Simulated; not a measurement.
**AlCl₂H₄N (built from SMILES N.[Cl][AlH][Cl]): search for a transition state**

Aim: find the saddle point of a four-centre ligand exchange that is to form Al1–N6, H2–H5 and break Al1–H2, H5–N6, prove it by its vibrations, and relax downhill on both sides to see what it joins.

Program: an electronic-structure code, Gaussian basis. Level of theory: PBE0-D4, def2-SVP first, then def2-TZVP. These are calculated values, not measurements.

152 further runs of the same task are left out: 152 set aside as unsound or not needed.

**1. Where the work starts**

The guess: 8 atoms, charge 0, spin multiplicity 1.

Atoms are counted from 1 here; the program's logs count them from 0.

Bond lengths: Al1–H2 1.798 Å, Al1–Cl3 2.029 Å, Al1–Cl4 2.030 Å, Al1–H5 1.761 Å, Al1–N6 1.859 Å, N6–H7 1.013 Å, N6–H8 1.013 Å. Angles: H2–Al1–Cl3 104.8°, H2–Al1–Cl4 104.7°, H2–Al1–H5 34.8°, H2–Al1–N6 84.7°, Cl3–Al1–Cl4 124.5°, Cl3–Al1–H5 115.6°, Cl3–Al1–N6 114.4°, Cl4–Al1–H5 115.5°, Cl4–Al1–N6 114.3°, H5–Al1–N6 49.8°, Al1–N6–H7 125.4°, Al1–N6–H8 125.4°, H7–N6–H8 106.8°.

Geometry (Å):

| atom | x (Å) | y (Å) | z (Å) |
| --- | --- | --- | --- |
| Al1 | -0.6663 | -0.1654 | 0.4751 |
| H2 | -0.2439 | 1.5824 | 0.4660 |
| Cl3 | -2.4683 | -0.2666 | -0.4524 |
| Cl4 | -0.3202 | -0.7692 | 2.3816 |
| H5 | 0.4448 | 1.0501 | -0.1499 |
| N6 | 0.7929 | -0.3458 | -0.6624 |
| H7 | 0.7441 | -0.4286 | -1.6710 |
| H8 | 1.7170 | -0.6568 | -0.3870 |

Distances that are to change: Al1–N6 1.86 Å, H2–H5 1.07 Å, Al1–H2 1.80 Å, H5–N6 1.53 Å.

**2. Constrained relaxation of the guess**

hold/in.yaml

```yaml
crystal:
  periodic: [false, false, false]
  atoms:
    - {symbol: Al, position_ang: [-0.666300, -0.165400, 0.475100]}
    - {symbol: H, position_ang: [-0.243900, 1.582400, 0.466000]}
    - {symbol: Cl, position_ang: [-2.468300, -0.266600, -0.452400]}
    - {symbol: Cl, position_ang: [-0.320200, -0.769200, 2.381600]}
    - {symbol: H, position_ang: [0.444800, 1.050100, -0.149900]}
    - {symbol: N, position_ang: [0.792900, -0.345800, -0.662400]}
    - {symbol: H, position_ang: [0.744100, -0.428600, -1.671000]}
    - {symbol: H, position_ang: [1.717000, -0.656800, -0.387000]}
basis:
  gaussian: {orbitals: def2-SVP}
hamiltonian: {xc: pbe0, dispersion: d4}
relax: {f_tol: 0.04, max_steps: 150, escape_saddle: false, constraints: [{distance: [0, 5]}, {distance: [1, 4]}, {distance: [0, 1]}, {distance: [4, 5]}]}
```

Run with:

```sh
$ dft run in.yaml --threads 4 --pin off --events-out ev --progress --plain --max-ram 9574MiB
```

After this run come: A starting Hessian; Saddle search in the small basis; Saddle search in triple zeta; Vibrations at the point found; Relaxing after a step of 0.30 Å one way along the mode; Relaxing after a step of 0.30 Å the other way along the mode.

What does the calculation give? Wanted: imaginary mode; barrier from the start side; barrier from the end side; energy of the step; pairs that change; zero-point energy at the saddle.

The runs gave:

| quantity | value |
| --- | --- |
| imaginary mode | 1229i cm⁻¹ |
| barrier from the start side | 1.475 eV |
| barrier from the end side | 0.718 eV |
| energy of the step | +0.757 eV |
| pairs that change | Al1–N6 tightened, H2–H5 formed, Al1–H2 broken, H5–N6 broken |
| zero-point energy at the saddle | 1.195 eV |

The point has a single imaginary mode (1229i cm⁻¹), as a transition state must. The two relaxations end on the structures that were planned. At PBE0-D4/def2-TZVP the electronic barrier is 1.475 eV, about 57 kT at 298 K, and the step runs 0.757 eV uphill. The barrier is thin enough for tunnelling; the leading (Wigner) term alone is a factor of 2.5 at 298 K. A step off the saddle overshot and began above it in energy, so the link to its end is likely but not proven. The ends are the nearest minima, not always the lowest complexes.

Run times: 160 of the runs behind this (inputs of 2 to 8 atoms) took 0.1 to 75 s of wall time each (median 1.6 s), on 4 threads of Arm Neoverse V1. Among them: PBE0-D4/def2-SVP (5 runs, 8 atoms), 0.8 to 31 s each; PBE0-D4/def2-TZVP relaxation (4 runs, 2 to 6 atoms), 0.15 to 12 s each; PBE0-D4/def2-TZVP (2 runs, 8 atoms), 20 to 26 s each; PBE0-D4/def2-TZVP vibrational analysis (7 runs, 2 to 8 atoms), 0.2 to 75 s each. The times give a sense of scale, and aren't a controlled comparison. The hosts were shared, so the times are rough. The program was a development build.
